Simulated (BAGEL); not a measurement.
# HF/6-31G(d) (density fitting with qzvpp-jkfit, spherical functions) run of C2H6BP (SMILES [BH3-][PH+]1C=C1)

Aim: the vertical singlet–triplet gap of C2H6BP at HF/6-31G* (density fitting with qzvpp-jkfit, spherical functions), from 2 runs. 

The calculation is run with BAGEL 1.2.2.

1 further run of the same task is left out (set aside as unsound or not needed). Runs told in other sessions of the task aren't counted.

## 1. The structure to begin with

C2H6BP: 10 atoms, total charge 0, spin state singlet. As SMILES, `[BH3-][PH+]1C=C1`. The shape is that of a GFN2-xTB optimisation.

Bond lengths: B1–P2 1.948 Å, P2–C3 1.818 Å, P2–C4 1.818 Å, C3–C4 1.317 Å, B1–H5 1.188 Å, B1–H6 1.188 Å, B1–H7 1.190 Å, P2–H8 1.412 Å, C3–H9 1.069 Å, C4–H10 1.069 Å. Some angles: B1–P2–C3 125.5°, B1–P2–C4 125.4°, C3–P2–C4 42.5°, P2–C3–C4 68.8°, P2–C4–C3 68.8°, B1–P2–H8 128.6°, C3–P2–H8 102.1°, C4–P2–H8 102.1°, P2–B1–H5 105.4°, P2–B1–H6 105.4°.

## 2. The energy at HF/6-31G(d) (density fitting with qzvpp-jkfit, spherical functions)

Input file job.json:

```json
{ "bagel": [

{
  "title": "molecule",
  "basis": "6-31gs.json",
  "df_basis": "qzvpp-jkfit",
  "angstrom": true,
  "geometry": [
    { "atom": "B", "xyz": [      -1.410150,       0.298620,      -0.981690 ] },
    { "atom": "P", "xyz": [      -0.201260,      -0.441040,       0.354770 ] },
    { "atom": "C", "xyz": [       1.613220,      -0.453870,       0.243300 ] },
    { "atom": "C", "xyz": [       1.194860,       0.440750,       1.115080 ] },
    { "atom": "H", "xyz": [      -1.699660,      -0.613460,      -1.685080 ] },
    { "atom": "H", "xyz": [      -2.331380,       0.730200,      -0.368790 ] },
    { "atom": "H", "xyz": [      -0.730250,       1.125930,      -1.499920 ] },
    { "atom": "H", "xyz": [      -0.447540,      -1.468370,       1.291520 ] },
    { "atom": "H", "xyz": [       2.486970,      -0.838180,      -0.237680 ] },
    { "atom": "H", "xyz": [       1.525210,       1.219420,       1.768500 ] }
  ]
},

{ "title": "hf" },

{ "title": "print", "file": "orbitals.molden", "orbitals": true }

]}
```

The basis set 6-31G* is read from a file made from the Basis Set Exchange's data (not shown).

The run is started by

```console
$ BAGEL_NUM_THREADS=1 BAGEL job.json > job.out
```

The log of the run:

```text
* using 1 threads per process

  ===============================================================
  ===============================================================

  *** Geometry ***

  { "atom" : "B", "xyz" : [     -2.664797,      0.564310,     -1.855125 ] },
  { "atom" : "P", "xyz" : [     -0.380326,     -0.833445,      0.670418 ] },
  { "atom" : "C", "xyz" : [      3.048544,     -0.857690,      0.459770 ] },
  { "atom" : "C", "xyz" : [      2.257958,      0.832897,      2.107196 ] },
  { "atom" : "H", "xyz" : [     -3.211892,     -1.159271,     -3.184340 ] },
  { "atom" : "H", "xyz" : [     -4.405670,      1.379878,     -0.696912 ] },
  { "atom" : "H", "xyz" : [     -1.379973,      2.127699,     -2.834438 ] },
  { "atom" : "H", "xyz" : [     -0.845728,     -2.774817,      2.440619 ] },
  { "atom" : "H", "xyz" : [      4.699692,     -1.583931,     -0.449150 ] },
  { "atom" : "H", "xyz" : [      2.882229,      2.304370,      3.341981 ] },

  Number of auxiliary basis functions:      461

  Since a DF basis is specified, we compute 2- and 3-index integrals:
    o Being stored without compression. Storage requirement is 0.019 GB

  Number of basis functions:       72
  Number of electrons      :       38

    * METHOD: MOLECULE                             0.19

  *** RHF ***

  === Nuclear Repulsion ===
   145.1382712418

      * DIIS with orbital gradients will be used.

  === RHF iteration (6-31gs.json) ===
      0       -444.41345151          0.01339332           0.04
      1       -444.49982412          0.00386455           0.04
      2       -444.50735324          0.00124904           0.05
      3       -444.50823151          0.00022495           0.04
      4       -444.50826593          0.00008165           0.05
      5       -444.50827078          0.00001728           0.04
      6       -444.50827115          0.00000500           0.05
      7       -444.50827118          0.00000149           0.04
      8       -444.50827118          0.00000040           0.04
      9       -444.50827118          0.00000016           0.05
     10       -444.50827118          0.00000007           0.04
     11       -444.50827118          0.00000002           0.05
     12       -444.50827118          0.00000001           0.04
    * SCF iteration converged.

    * Permanent dipole moment:
           (   -1.491742,     0.504981,    -1.231294) a.u.

    * METHOD: HF                                   0.70

    * METHOD: PRINT                                0.01

  ===============================================================
```

Run time: 1.1 s. Hardware: 1 thread of Arm Neoverse V2, shared host; peak memory 0.099 GiB.

## 3. The triplet at the same level

Input file calc.json:

```json
{ "bagel": [

{
  "title": "molecule",
  "basis": "6-31gs.json",
  "df_basis": "qzvpp-jkfit",
  "angstrom": true,
  "geometry": [
    { "atom": "B", "xyz": [   -1.410150,    0.298620,   -0.981690 ] },
    { "atom": "P", "xyz": [   -0.201260,   -0.441040,    0.354770 ] },
    { "atom": "C", "xyz": [    1.613220,   -0.453870,    0.243300 ] },
    { "atom": "C", "xyz": [    1.194860,    0.440750,    1.115080 ] },
    { "atom": "H", "xyz": [   -1.699660,   -0.613460,   -1.685080 ] },
    { "atom": "H", "xyz": [   -2.331380,    0.730200,   -0.368790 ] },
    { "atom": "H", "xyz": [   -0.730250,    1.125930,   -1.499920 ] },
    { "atom": "H", "xyz": [   -0.447540,   -1.468370,    1.291520 ] },
    { "atom": "H", "xyz": [    2.486970,   -0.838180,   -0.237680 ] },
    { "atom": "H", "xyz": [    1.525210,    1.219420,    1.768500 ] }
  ]
},
{
  "title": "uhf",
  "nopen": 2
},
{
  "title": "print",
  "file": "orbitals.molden",
  "orbitals": true
}

]}
```

The basis set 6-31G* is read from a file made from the Basis Set Exchange's data (not shown).

The run is started by

```console
$ BAGEL_NUM_THREADS=1 BAGEL calc.json > calc.out
```

The log of the run:

```text
* using 1 threads per process

  ===============================================================
  ===============================================================

  *** Geometry ***

  { "atom" : "B", "xyz" : [     -2.664797,      0.564310,     -1.855125 ] },
  { "atom" : "P", "xyz" : [     -0.380326,     -0.833445,      0.670418 ] },
  { "atom" : "C", "xyz" : [      3.048544,     -0.857690,      0.459770 ] },
  { "atom" : "C", "xyz" : [      2.257958,      0.832897,      2.107196 ] },
  { "atom" : "H", "xyz" : [     -3.211892,     -1.159271,     -3.184340 ] },
  { "atom" : "H", "xyz" : [     -4.405670,      1.379878,     -0.696912 ] },
  { "atom" : "H", "xyz" : [     -1.379973,      2.127699,     -2.834438 ] },
  { "atom" : "H", "xyz" : [     -0.845728,     -2.774817,      2.440619 ] },
  { "atom" : "H", "xyz" : [      4.699692,     -1.583931,     -0.449150 ] },
  { "atom" : "H", "xyz" : [      2.882229,      2.304370,      3.341981 ] },

  Number of auxiliary basis functions:      461

  Since a DF basis is specified, we compute 2- and 3-index integrals:
    o Being stored without compression. Storage requirement is 0.019 GB

  Number of basis functions:       72
  Number of electrons      :       38

    * METHOD: MOLECULE                             0.19

  *** Open-shell HF ***

  === Nuclear Repulsion ===
   145.1382712418

      * DIIS with orbital gradients will be used.

  === UHF iteration (6-31gs.json) ===
      0       -444.21303288          0.02962658           0.09
      1       -444.32736748          0.01584970           0.09
      2       -444.35669462          0.00970392           0.09
      3       -444.36953292          0.00267737           0.09
      4       -444.37426639          0.00114801           0.09
      5       -444.37539699          0.00046320           0.09
      6       -444.37571959          0.00018012           0.09
      7       -444.37580597          0.00011839           0.09
      8       -444.37585857          0.00005171           0.09
      9       -444.37586611          0.00001919           0.09
     10       -444.37586723          0.00000913           0.09
     11       -444.37586763          0.00000438           0.09
     12       -444.37586771          0.00000263           0.09
     13       -444.37586774          0.00000127           0.09
     14       -444.37586774          0.00000072           0.09
     15       -444.37586775          0.00000047           0.09
     16       -444.37586775          0.00000028           0.09
     17       -444.37586775          0.00000013           0.09
     18       -444.37586775          0.00000005           0.09
     19       -444.37586775          0.00000003           0.08
     20       -444.37586775          0.00000002           0.09
     21       -444.37586775          0.00000001           0.09
    * SCF iteration converged.

    * S^2 (UHF) is 2.0496

    * Permanent dipole moment:
           (   -1.267453,     0.564162,    -1.184527) a.u.

    * METHOD: UHF                                  2.08

    * METHOD: PRINT                                0.01

  ===============================================================
```

It took 2.5 s on 1 thread of Arm Neoverse V2, shared host; peak memory 0.099 GiB.

## 4. Summary of results

Level: HF/6-31G* (density fitting with qzvpp-jkfit, spherical functions).

| quantity | value |
| --- | --- |
| singlet: total energy | -444.50827 Eh |
| singlet: dipole moment | 5.08 D |
| singlet: HOMO energy | -10.70 eV |
| singlet: LUMO energy | 3.38 eV |
| singlet: HOMO–LUMO gap | 14.08 eV |
| triplet: total energy | -444.37587 Eh |
| triplet: dipole moment | 4.64 D |
| triplet: ⟨S²⟩ | 2.050 |
| vertical energy of the triplet above the singlet | 3.603 eV |

At this shape the triplet lies 3.60 eV (348 kJ/mol) above the singlet.
